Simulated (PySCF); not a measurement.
# CH₆ClGaSi: core binding energies at several levels of theory, part 2 of 3

PySCF 2.14.0. Atoms count from 0. Earlier steps stand in the parts before.

## 6. Core-electron binding energies: PBE, X2C

Job settings and geometry (Å):

```
{"job": {"kind": "xps", "xc": "PBE"}, "charge": 0, "multiplicity": 1}
Cl    -0.270995    -2.133076     0.257677
Si    -1.322174    -0.347182    -0.277448
C     -0.022263     0.957609    -0.173835
Ga     1.595160    -0.082315     0.416532
H     -2.428405    -0.242994     0.713696
H     -1.868658    -0.621199    -1.635081
H     -0.285731     1.728378     0.566272
H      0.151333     1.430574    -1.152262
H      1.905502    -0.138161     1.952886
H      2.595778    -0.568185    -0.689025
```

Method: delta-SCF UKS PBE, pcX-2 on the ionised atom, pcseg-1 elsewhere, spin-free X2C.

Output:

```text
ground state, core basis on atom 0 (Cl), 149 functions
  cycle   1  E = -2732.45397501  |g| = 5.23e-01
  cycle   2  E = -2732.34022938  |g| = 8.00e-01
  cycle   3  E = -2732.52213189  |g| = 1.07e-01
  cycle   4  E = -2732.52557173  |g| = 4.07e-02
  cycle   5  E = -2732.52597491  |g| = 1.05e-02
  cycle   6  E = -2732.52600726  |g| = 2.23e-03
  cycle   7  E = -2732.52600744  |g| = 5.69e-04
  cycle   8  E = -2732.52600536  |g| = 9.80e-05
  E(ground) = -2732.53048114 Eh
hole in Cl 1s of atom 0
  cycle   1  E = -2627.47358473  |g| = 5.56e+00
  cycle   2  E = -2627.38645531  |g| = 2.52e+00
  cycle   3  E = -2627.84374485  |g| = 1.30e+00
  cycle   4  E = -2628.65809835  |g| = 3.81e-01
  cycle   5  E = -2628.69340743  |g| = 2.93e-01
  cycle   6  E = -2628.74162628  |g| = 2.35e-02
  cycle   7  E = -2628.74184700  |g| = 9.40e-03
  cycle   8  E = -2628.74190730  |g| = 2.72e-03
  cycle   9  E = -2628.74190941  |g| = 3.98e-04
  E(ion) = -2628.74644454 Eh   <S^2> = 0.7509   hole on atom = 1.000   binding energy = 2824.107 eV
hole in Cl 2p of atom 0
  cycle   1  E = -2724.49299964  |g| = 1.67e+00
  cycle   2  E = -2724.11609266  |g| = 1.54e+00
  cycle   3  E = -2724.86075669  |g| = 4.03e-01
  cycle   4  E = -2724.93484232  |g| = 2.39e-01
  cycle   5  E = -2724.96411334  |g| = 8.34e-02
  cycle   6  E = -2724.96826138  |g| = 1.56e-02
  cycle   7  E = -2724.96839143  |g| = 3.23e-03
  cycle   8  E = -2724.96839733  |g| = 8.99e-04
  cycle   9  E = -2724.96839593  |g| = 1.54e-04
  E(ion) = -2724.97289339 Eh   <S^2> = 0.7514   hole on atom = 1.001   binding energy = 205.652 eV
  2p3/2 = 205.008 eV   2p1/2 = 206.666 eV
ground state, core basis on atom 1 (Si), 149 functions
  cycle   1  E = -2732.40750163  |g| = 2.68e-01
  cycle   2  E = -2732.40738987  |g| = 5.15e-02
  cycle   3  E = -2732.40701070  |g| = 5.50e-02
  cycle   4  E = -2732.40775525  |g| = 1.34e-02
  cycle   5  E = -2732.40780978  |g| = 2.96e-03
  cycle   6  E = -2732.40781011  |g| = 3.00e-04
  E(ground) = -2732.41248979 Eh
hole in Si 1s of atom 1
  cycle   1  E = -2663.53987605  |g| = 4.42e+00
  cycle   2  E = -2661.82151470  |g| = 2.74e+00
  cycle   3  E = -2659.88726441  |g| = 1.98e+00
  cycle   4  E = -2664.45563296  |g| = 4.45e-01
  cycle   5  E = -2664.55430422  |g| = 3.44e-01
  cycle   6  E = -2664.61328797  |g| = 1.65e-01
  cycle   7  E = -2664.62982577  |g| = 3.78e-02
  cycle   8  E = -2664.63072605  |g| = 9.21e-03
  cycle   9  E = -2664.63078446  |g| = 2.79e-03
  cycle  10  E = -2664.63078826  |g| = 6.08e-04
  cycle  11  E = -2664.63078995  |g| = 2.95e-04
  E(ion) = -2664.63549819 Eh   <S^2> = 0.7515   hole on atom = 1.000   binding energy = 1844.306 eV
hole in Si 2p of atom 1
  cycle   1  E = -2728.12643243  |g| = 1.23e+00
  cycle   2  E = -2726.35243686  |g| = 1.76e+00
  cycle   3  E = -2728.18168170  |g| = 5.66e-01
  cycle   4  E = -2728.45763609  |g| = 8.33e-02
  cycle   5  E = -2728.45937532  |g| = 6.76e-02
  cycle   6  E = -2728.46210015  |g| = 1.88e-02
  cycle   7  E = -2728.46233134  |g| = 4.38e-03
  cycle   8  E = -2728.46234352  |g| = 1.09e-03
  cycle   9  E = -2728.46234471  |g| = 4.78e-04
  E(ion) = -2728.46701336 Eh   <S^2> = 0.7522   hole on atom = 1.002   binding energy = 107.362 eV
  2p3/2 = 107.055 eV   2p1/2 = 107.690 eV
ground state, core basis on atom 2 (C), 138 functions
  cycle   1  E = -2732.33975869  |g| = 7.38e-02
  cycle   2  E = -2732.33955954  |g| = 3.37e-02
  cycle   3  E = -2732.33938840  |g| = 4.20e-02
  cycle   4  E = -2732.33988734  |g| = 4.99e-03
  cycle   5  E = -2732.33989353  |g| = 6.77e-04
  cycle   6  E = -2732.33989385  |g| = 9.63e-05
  E(ground) = -2732.34435212 Eh
hole in C 1s of atom 2
  cycle   1  E = -2721.13161709  |g| = 1.53e+00
  cycle   2  E = -2719.93489031  |g| = 2.13e+00
  cycle   3  E = -2721.64844109  |g| = 3.68e-01
  cycle   4  E = -2721.69328631  |g| = 1.92e-01
  cycle   5  E = -2721.71484339  |g| = 6.09e-02
  cycle   6  E = -2721.71716000  |g| = 7.11e-03
  cycle   7  E = -2721.71718972  |g| = 2.65e-03
  cycle   8  E = -2721.71719131  |g| = 4.27e-04
  E(ion) = -2721.72166042 Eh   <S^2> = 0.7615   hole on atom = 1.000   binding energy = 289.058 eV
```

Wall time 15 s (1 thread of Arm Neoverse V2, shared host); peak memory 0.46 GiB.

The holes in one table. −ε is the ground-state orbital energy:

| hole | stands for | environment | ΔSCF (eV; 2p as the shell's mean) | −ε (eV) | ⟨S²⟩ |
| --- | --- | --- | --- | --- | --- |
| Cl1s on Cl0 | Cl0 | chlorine bonded to Si | 2824.11 | 2748.7 | 0.751 |
| Cl2p on Cl0 | Cl0 | chlorine bonded to Si | 205.56 | 190.5 | 0.751 |
| Si1s on Si1 | Si1 | silicon bonded to C, Cl, 2 H | 1844.31 | 1784.7 | 0.751 |
| Si2p on Si1 | Si1 | silicon bonded to C, Cl, 2 H | 107.27 | 95.2 | 0.752 |
| C1s on C2 | C2 | sp3 CH2 bonded to Ga and Si | 289.06 | 269.1 | 0.762 |

With the spin-orbit splitting: Cl0 2p3/2 205.01, 2p1/2 206.67 eV; Si1 2p3/2 107.06, 2p1/2 107.69 eV. The table gives each 2p level as the mean over the whole 2p shell (two parts 2p3/2, one part 2p1/2), which differs a little from the single hole in the log.

## 7. Core-electron binding energies: HF, X2C

Same as in step 6 but for these lines:

```diff
@@ -1,2 +1,2 @@
-{"job": {"kind": "xps", "xc": "PBE"}, "charge": 0, "multiplicity": 1}
+{"job": {"kind": "xps", "xc": "HF"}, "charge": 0, "multiplicity": 1}
 Cl    -0.270995    -2.133076     0.257677
```

Level: delta-SCF UKS HF, pcX-2 on the ionised atom, pcseg-1 elsewhere, spin-free X2C.

Output:

```text
ground state, core basis on atom 0 (Cl), 149 functions
  cycle   1  E = -2729.87583236  |g| = 3.44e-01
  cycle   2  E = -2729.92180192  |g| = 1.29e-01
  cycle   3  E = -2729.92664534  |g| = 3.87e-02
  cycle   4  E = -2729.92725742  |g| = 6.41e-03
  cycle   5  E = -2729.92727871  |g| = 2.12e-03
  cycle   6  E = -2729.92728122  |g| = 7.85e-04
  cycle   7  E = -2729.92728165  |g| = 1.98e-04
  E(ground) = -2729.92728165 Eh
hole in Cl 1s of atom 0
  cycle   1  E = -2624.71278192  |g| = 5.42e+00
  cycle   2  E = -2625.82054817  |g| = 1.15e+00
  cycle   3  E = -2625.93737859  |g| = 1.04e-01
  cycle   4  E = -2625.93935758  |g| = 1.44e-02
  cycle   5  E = -2625.93944184  |g| = 4.39e-03
  cycle   6  E = -2625.93945477  |g| = 1.45e-03
  cycle   7  E = -2625.93945704  |g| = 4.54e-04
  E(ion) = -2625.93945704 Eh   <S^2> = 0.7526   hole on atom = 1.000   binding energy = 2829.653 eV
hole in Cl 2p of atom 0
  cycle   1  E = -2721.89359910  |g| = 1.63e+00
  cycle   2  E = -2722.30328749  |g| = 5.61e-01
  cycle   3  E = -2722.35145217  |g| = 2.86e-02
  cycle   4  E = -2722.35190565  |g| = 1.03e-02
  cycle   5  E = -2722.35198834  |g| = 4.82e-03
  cycle   6  E = -2722.35201409  |g| = 1.76e-03
  cycle   7  E = -2722.35201899  |g| = 5.20e-04
  cycle   8  E = -2722.35201948  |g| = 1.88e-04
  E(ion) = -2722.35201948 Eh   <S^2> = 0.7579   hole on atom = 1.001   binding energy = 206.133 eV
  2p3/2 = 205.585 eV   2p1/2 = 207.190 eV
ground state, core basis on atom 1 (Si), 149 functions
  cycle   1  E = -2729.81268940  |g| = 7.37e-02
  cycle   2  E = -2729.81291655  |g| = 8.28e-03
  cycle   3  E = -2729.81293091  |g| = 2.58e-03
  cycle   4  E = -2729.81293307  |g| = 7.16e-04
  cycle   5  E = -2729.81293338  |g| = 2.05e-04
  E(ground) = -2729.81293338 Eh
hole in Si 1s of atom 1
  cycle   1  E = -2660.81918993  |g| = 4.32e+00
  cycle   2  E = -2661.73733114  |g| = 1.04e+00
  cycle   3  E = -2661.86401677  |g| = 1.29e-01
  cycle   4  E = -2661.87113051  |g| = 3.50e-02
  cycle   5  E = -2661.87186940  |g| = 6.20e-03
  cycle   6  E = -2661.87193380  |g| = 2.59e-03
  cycle   7  E = -2661.87195002  |g| = 1.33e-03
  cycle   8  E = -2661.87195513  |g| = 6.88e-04
  cycle   9  E = -2661.87195676  |g| = 2.84e-04
  E(ion) = -2661.87195676 Eh   <S^2> = 0.7550   hole on atom = 1.000   binding energy = 1848.768 eV
hole in Si 2p of atom 1
  cycle   1  E = -2725.53354503  |g| = 1.21e+00
  cycle   2  E = -2725.80473404  |g| = 4.38e-01
  cycle   3  E = -2725.85483511  |g| = 5.11e-02
  cycle   4  E = -2725.85643181  |g| = 1.73e-02
  cycle   5  E = -2725.85673193  |g| = 6.66e-03
  cycle   6  E = -2725.85684530  |g| = 3.51e-03
  cycle   7  E = -2725.85688555  |g| = 1.72e-03
  cycle   8  E = -2725.85689654  |g| = 6.23e-04
  cycle   9  E = -2725.85689776  |g| = 1.70e-04
  E(ion) = -2725.85689776 Eh   <S^2> = 0.7638   hole on atom = 1.002   binding energy = 107.649 eV
  2p3/2 = 107.424 eV   2p1/2 = 108.018 eV
ground state, core basis on atom 2 (C), 138 functions
  cycle   1  E = -2729.74520459  |g| = 2.86e-02
  cycle   2  E = -2729.74533426  |g| = 4.83e-03
  cycle   3  E = -2729.74534243  |g| = 2.05e-03
  cycle   4  E = -2729.74534382  |g| = 4.80e-04
  E(ground) = -2729.74534382 Eh
hole in C 1s of atom 2
  cycle   1  E = -2718.52381742  |g| = 1.50e+00
  cycle   2  E = -2718.85857359  |g| = 8.40e-01
  cycle   3  E = -2719.09891649  |g| = 1.06e-01
  cycle   4  E = -2719.10384202  |g| = 2.01e-02
  cycle   5  E = -2719.10442754  |g| = 1.20e-02
  cycle   6  E = -2719.10475442  |g| = 5.04e-03
  cycle   7  E = -2719.10481429  |g| = 1.53e-03
  cycle   8  E = -2719.10481899  |g| = 4.19e-04
  E(ion) = -2719.10481899 Eh   <S^2> = 0.7861   hole on atom = 1.000   binding energy = 289.543 eV
```

It took 22 s on 1 thread of Arm Neoverse V2, shared host; peak memory 0.5 GiB.

The holes in one table. −ε is the ground-state orbital energy:

| hole | stands for | environment | ΔSCF (eV; 2p as the shell's mean) | −ε (eV) | ⟨S²⟩ |
| --- | --- | --- | --- | --- | --- |
| Cl1s on Cl0 | Cl0 | chlorine bonded to Si | 2829.65 | 2863.0 | 0.753 |
| Cl2p on Cl0 | Cl0 | chlorine bonded to Si | 206.12 | 218.6 | 0.758 |
| Si1s on Si1 | Si1 | silicon bonded to C, Cl, 2 H | 1848.77 | 1877.4 | 0.755 |
| Si2p on Si1 | Si1 | silicon bonded to C, Cl, 2 H | 107.62 | 116.4 | 0.764 |
| C1s on C2 | C2 | sp3 CH2 bonded to Ga and Si | 289.54 | 305.3 | 0.786 |

With the spin-orbit splitting: Cl0 2p3/2 205.58, 2p1/2 207.19 eV; Si1 2p3/2 107.42, 2p1/2 108.02 eV. The table gives each 2p level as the mean over the whole 2p shell (two parts 2p3/2, one part 2p1/2), which differs a little from the single hole in the log.

## 8. Core-electron binding energies: SCAN, X2C

Same as in step 7 but for these lines:

```diff
@@ -1,2 +1,2 @@
-{"job": {"kind": "xps", "xc": "HF"}, "charge": 0, "multiplicity": 1}
+{"job": {"kind": "xps", "basis": "pcX-1"}, "charge": 0, "multiplicity": 1}
 Cl    -0.270995    -2.133076     0.257677
```

With the program's defaults for keys left out, this is: delta-SCF UKS SCAN, pcX-1 on the ionised atom, pcseg-1 elsewhere, spin-free X2C.

Output:

```text
ground state, core basis on atom 0 (Cl), 129 functions
  cycle   1  E = -2733.07566428  |g| = 4.88e-01
  cycle   2  E = -2733.01419142  |g| = 6.55e-01
  cycle   3  E = -2733.13559521  |g| = 6.92e-02
  cycle   4  E = -2733.13705433  |g| = 3.54e-02
  cycle   5  E = -2733.13735906  |g| = 6.69e-03
  cycle   6  E = -2733.13736575  |g| = 1.82e-03
  cycle   7  E = -2733.13736554  |g| = 4.95e-04
  E(ground) = -2733.41534771 Eh
hole in Cl 1s of atom 0
  cycle   1  E = -2627.92399652  |g| = 5.47e+00
  cycle   2  E = -2628.53120065  |g| = 2.08e+00
  cycle   3  E = -2628.98258957  |g| = 6.53e-01
  cycle   4  E = -2629.14103550  |g| = 2.44e-01
  cycle   5  E = -2629.17035215  |g| = 1.09e-01
  cycle   6  E = -2629.17684156  |g| = 2.09e-02
  cycle   7  E = -2629.17704411  |g| = 5.66e-03
  cycle   8  E = -2629.17706472  |g| = 1.91e-03
  cycle   9  E = -2629.17706810  |g| = 3.04e-04
  E(ion) = -2629.46359669 Eh   <S^2> = 0.7521   hole on atom = 1.000   binding energy = 2828.671 eV
hole in Cl 2p of atom 0
  cycle   1  E = -2725.06005932  |g| = 1.71e+00
  cycle   2  E = -2725.15057613  |g| = 1.19e+00
  cycle   3  E = -2725.50612270  |g| = 1.98e-01
  cycle   4  E = -2725.51964153  |g| = 1.34e-01
  cycle   5  E = -2725.53043926  |g| = 3.15e-02
  cycle   6  E = -2725.53103409  |g| = 6.69e-03
  cycle   7  E = -2725.53105649  |g| = 2.03e-03
  cycle   8  E = -2725.53105935  |g| = 3.10e-04
  E(ion) = -2725.81780904 Eh   <S^2> = 0.7517   hole on atom = 1.001   binding energy = 206.740 eV
  2p3/2 = 206.156 eV   2p1/2 = 207.798 eV
ground state, core basis on atom 1 (Si), 129 functions
  cycle   1  E = -2733.05223470  |g| = 1.82e-01
  cycle   2  E = -2733.05233187  |g| = 2.93e-02
  cycle   3  E = -2733.05235146  |g| = 1.35e-02
  cycle   4  E = -2733.05237668  |g| = 5.04e-03
  cycle   5  E = -2733.05238536  |g| = 4.09e-04
  E(ground) = -2733.30477639 Eh
hole in Si 1s of atom 1
  cycle   1  E = -2664.07872470  |g| = 4.35e+00
  cycle   2  E = -2662.85139481  |g| = 2.38e+00
  cycle   3  E = -2660.98932372  |g| = 1.87e+00
  cycle   4  E = -2665.05172101  |g| = 3.63e-01
  cycle   5  E = -2665.07581292  |g| = 3.05e-01
  cycle   6  E = -2665.13348985  |g| = 9.24e-02
  cycle   7  E = -2665.13923995  |g| = 1.97e-02
  cycle   8  E = -2665.13948415  |g| = 7.46e-03
  cycle   9  E = -2665.13951520  |g| = 3.25e-03
  cycle  10  E = -2665.13952286  |g| = 9.34e-04
  cycle  11  E = -2665.13952408  |g| = 1.44e-04
  E(ion) = -2665.39859426 Eh   <S^2> = 0.7524   hole on atom = 1.000   binding energy = 1847.821 eV
hole in Si 2p of atom 1
  cycle   1  E = -2728.73458780  |g| = 1.23e+00
  cycle   2  E = -2727.28375037  |g| = 1.50e+00
  cycle   3  E = -2728.77430254  |g| = 5.71e-01
  cycle   4  E = -2729.05232693  |g| = 1.04e-01
  cycle   5  E = -2729.05773296  |g| = 7.73e-02
  cycle   6  E = -2729.06144647  |g| = 2.26e-02
  cycle   7  E = -2729.06180285  |g| = 5.21e-03
  cycle   8  E = -2729.06182183  |g| = 2.61e-03
  cycle   9  E = -2729.06182468  |g| = 6.85e-04
  cycle  10  E = -2729.06182464  |g| = 1.89e-04
  E(ion) = -2729.32397345 Eh   <S^2> = 0.7520   hole on atom = 1.003   binding energy = 108.323 eV
  2p3/2 = 108.027 eV   2p1/2 = 108.656 eV
ground state, core basis on atom 2 (C), 117 functions
  cycle   1  E = -2732.95459237  |g| = 4.75e-02
  cycle   2  E = -2732.95418184  |g| = 5.92e-02
  cycle   3  E = -2732.95517477  |g| = 8.51e-03
  cycle   4  E = -2732.95518690  |g| = 4.18e-03
  cycle   5  E = -2732.95519341  |g| = 6.23e-04
  cycle   6  E = -2732.95519313  |g| = 1.58e-04
  E(ground) = -2733.24950706 Eh
hole in C 1s of atom 2
  cycle   1  E = -2721.71534621  |g| = 1.51e+00
  cycle   2  E = -2720.90705644  |g| = 1.86e+00
  cycle   3  E = -2722.24347786  |g| = 3.59e-01
  cycle   4  E = -2722.29371099  |g| = 1.24e-01
  cycle   5  E = -2722.30229437  |g| = 4.92e-02
  cycle   6  E = -2722.30387242  |g| = 4.94e-03
  cycle   7  E = -2722.30388773  |g| = 2.37e-03
  cycle   8  E = -2722.30389339  |g| = 8.36e-04
  cycle   9  E = -2722.30389244  |g| = 2.49e-04
  E(ion) = -2722.59672754 Eh   <S^2> = 0.7684   hole on atom = 1.000   binding energy = 289.877 eV
```

Run time: 19 s. Hardware: 1 thread of Arm Neoverse V2, shared host; peak memory 0.39 GiB.

The holes in one table. −ε is the ground-state orbital energy:

| hole | stands for | environment | ΔSCF (eV; 2p as the shell's mean) | −ε (eV) | ⟨S²⟩ |
| --- | --- | --- | --- | --- | --- |
| Cl1s on Cl0 | Cl0 | chlorine bonded to Si | 2828.67 | 2764.1 | 0.752 |
| Cl2p on Cl0 | Cl0 | chlorine bonded to Si | 206.70 | 193.8 | 0.752 |
| Si1s on Si1 | Si1 | silicon bonded to C, Cl, 2 H | 1847.82 | 1794.7 | 0.752 |
| Si2p on Si1 | Si1 | silicon bonded to C, Cl, 2 H | 108.24 | 97.5 | 0.752 |
| C1s on C2 | C2 | sp3 CH2 bonded to Ga and Si | 289.88 | 273.5 | 0.768 |

With the spin-orbit splitting: Cl0 2p3/2 206.16, 2p1/2 207.80 eV; Si1 2p3/2 108.03, 2p1/2 108.66 eV. The table gives each 2p level as the mean over the whole 2p shell (two parts 2p3/2, one part 2p1/2), which differs a little from the single hole in the log.

## 9. Core holes by ΔSCF: SCAN, X2C

Same as in step 8 but for these lines:

```diff
@@ -1,2 +1,2 @@
-{"job": {"kind": "xps", "basis": "pcX-1"}, "charge": 0, "multiplicity": 1}
+{"job": {"kind": "xps", "basis": "def2-TZVP"}, "charge": 0, "multiplicity": 1}
 Cl    -0.270995    -2.133076     0.257677
```

With the program's defaults for keys left out, this is: delta-SCF UKS SCAN, def2-TZVP on the ionised atom, pcseg-1 elsewhere, spin-free X2C.

Output:

```text
ground state, core basis on atom 0 (Cl), 126 functions
  cycle   1  E = -2732.92364487  |g| = 4.86e-01
  cycle   2  E = -2732.86104678  |g| = 6.59e-01
  cycle   3  E = -2732.98411048  |g| = 6.74e-02
  cycle   4  E = -2732.98551801  |g| = 3.32e-02
  cycle   5  E = -2732.98577229  |g| = 6.70e-03
  cycle   6  E = -2732.98578729  |g| = 1.90e-03
  cycle   7  E = -2732.98578797  |g| = 5.79e-04
  cycle   8  E = -2732.98578824  |g| = 1.42e-04
  E(ground) = -2733.26279624 Eh
hole in Cl 1s of atom 0
  cycle   1  E = -2627.76468180  |g| = 3.72e+00
  cycle   2  E = -2628.05288274  |g| = 1.74e+00
  cycle   3  E = -2628.61958737  |g| = 6.42e-01
  cycle   4  E = -2628.84281607  |g| = 2.10e-01
  cycle   5  E = -2628.86160720  |g| = 1.21e-01
  cycle   6  E = -2628.87037732  |g| = 8.23e-03
  cycle   7  E = -2628.87041258  |g| = 3.08e-03
  cycle   8  E = -2628.87041875  |g| = 1.11e-03
  cycle   9  E = -2628.87041782  |g| = 2.90e-04
  E(ion) = -2629.15910539 Eh   <S^2> = 0.7518   hole on atom = 1.000   binding energy = 2832.806 eV
hole in Cl 2p of atom 0
  cycle   1  E = -2724.90060495  |g| = 1.62e+00
  cycle   2  E = -2724.82161133  |g| = 1.19e+00
  cycle   3  E = -2725.30241704  |g| = 2.95e-01
  cycle   4  E = -2725.34716619  |g| = 1.56e-01
  cycle   5  E = -2725.36080964  |g| = 4.90e-02
  cycle   6  E = -2725.36230003  |g| = 7.07e-03
  cycle   7  E = -2725.36232632  |g| = 2.78e-03
  cycle   8  E = -2725.36233239  |g| = 8.29e-04
  cycle   9  E = -2725.36232980  |g| = 1.92e-04
  E(ion) = -2725.64869767 Eh   <S^2> = 0.7515   hole on atom = 1.001   binding energy = 207.190 eV
  2p3/2 = 206.622 eV   2p1/2 = 208.243 eV
ground state, core basis on atom 1 (Si), 126 functions
  cycle   1  E = -2733.00440166  |g| = 5.36e-02
  cycle   2  E = -2733.00426433  |g| = 4.84e-02
  cycle   3  E = -2733.00476420  |g| = 1.26e-02
  cycle   4  E = -2733.00481227  |g| = 2.06e-03
  cycle   5  E = -2733.00481430  |g| = 8.61e-04
  cycle   6  E = -2733.00481464  |g| = 1.33e-04
  E(ground) = -2733.25808847 Eh
hole in Si 1s of atom 1
  cycle   1  E = -2664.01444825  |g| = 2.95e+00
  cycle   2  E = -2662.60212805  |g| = 2.09e+00
  cycle   3  E = -2663.60519260  |g| = 1.26e+00
  cycle   4  E = -2664.92538914  |g| = 2.16e-01
  cycle   5  E = -2664.93283982  |g| = 1.90e-01
  cycle   6  E = -2664.95300721  |g| = 4.66e-02
  cycle   7  E = -2664.95435900  |g| = 1.33e-02
  cycle   8  E = -2664.95445769  |g| = 5.14e-03
  cycle   9  E = -2664.95447582  |g| = 1.32e-03
  cycle  10  E = -2664.95447732  |g| = 4.15e-04
  E(ion) = -2665.21411279 Eh   <S^2> = 0.7523   hole on atom = 1.000   binding energy = 1851.571 eV
hole in Si 2p of atom 1
  cycle   1  E = -2728.68914904  |g| = 1.18e+00
  cycle   2  E = -2727.09887024  |g| = 1.52e+00
  cycle   3  E = -2728.73214765  |g| = 5.62e-01
  cycle   4  E = -2729.00505080  |g| = 8.89e-02
  cycle   5  E = -2729.00997981  |g| = 5.83e-02
  cycle   6  E = -2729.01174585  |g| = 2.22e-02
  cycle   7  E = -2729.01202609  |g| = 5.94e-03
  cycle   8  E = -2729.01204474  |g| = 1.69e-03
  cycle   9  E = -2729.01204922  |g| = 5.26e-04
  cycle  10  E = -2729.01205045  |g| = 1.48e-04
  E(ion) = -2729.27602711 Eh   <S^2> = 0.7518   hole on atom = 1.003   binding energy = 108.357 eV
  2p3/2 = 108.070 eV   2p1/2 = 108.689 eV
ground state, core basis on atom 2 (C), 124 functions
  cycle   1  E = -2732.97563644  |g| = 2.19e-02
  cycle   2  E = -2732.97565885  |g| = 1.90e-02
  cycle   3  E = -2732.97575057  |g| = 5.33e-03
  cycle   4  E = -2732.97575626  |g| = 1.58e-03
  cycle   5  E = -2732.97576081  |g| = 4.90e-04
  E(ground) = -2733.27028701 Eh
hole in C 1s of atom 2
  cycle   1  E = -2721.73417585  |g| = 1.47e+00
  cycle   2  E = -2720.97559675  |g| = 1.70e+00
  cycle   3  E = -2722.22057816  |g| = 4.13e-01
  cycle   4  E = -2722.29769068  |g| = 1.22e-01
  cycle   5  E = -2722.30620041  |g| = 4.99e-02
  cycle   6  E = -2722.30780313  |g| = 4.99e-03
  cycle   7  E = -2722.30782317  |g| = 2.42e-03
  cycle   8  E = -2722.30782841  |g| = 8.87e-04
  cycle   9  E = -2722.30783028  |g| = 2.76e-04
  E(ion) = -2722.60060353 Eh   <S^2> = 0.7671   hole on atom = 1.000   binding energy = 290.337 eV
```

Run time: 21 s. Hardware: 1 thread of Arm Neoverse V2, shared host; peak memory 0.39 GiB.

Binding energies by hole, beside the orbital energy of the ground state; the difference holds orbital relaxation and, for a density functional, its self-interaction error:

| hole | stands for | environment | ΔSCF (eV; 2p as the shell's mean) | −ε (eV) | ⟨S²⟩ |
| --- | --- | --- | --- | --- | --- |
| Cl1s on Cl0 | Cl0 | chlorine bonded to Si | 2832.81 | 2764.7 | 0.752 |
| Cl2p on Cl0 | Cl0 | chlorine bonded to Si | 207.16 | 194.0 | 0.751 |
| Si1s on Si1 | Si1 | silicon bonded to C, Cl, 2 H | 1851.57 | 1795.5 | 0.752 |
| Si2p on Si1 | Si1 | silicon bonded to C, Cl, 2 H | 108.28 | 97.4 | 0.752 |
| C1s on C2 | C2 | sp3 CH2 bonded to Ga and Si | 290.34 | 273.5 | 0.767 |

With the spin-orbit splitting: Cl0 2p3/2 206.62, 2p1/2 208.24 eV; Si1 2p3/2 108.07, 2p1/2 108.69 eV. The table gives each 2p level as the mean over the whole 2p shell (two parts 2p3/2, one part 2p1/2), which differs a little from the single hole in the log.

(Continued in part 3 of 3.)
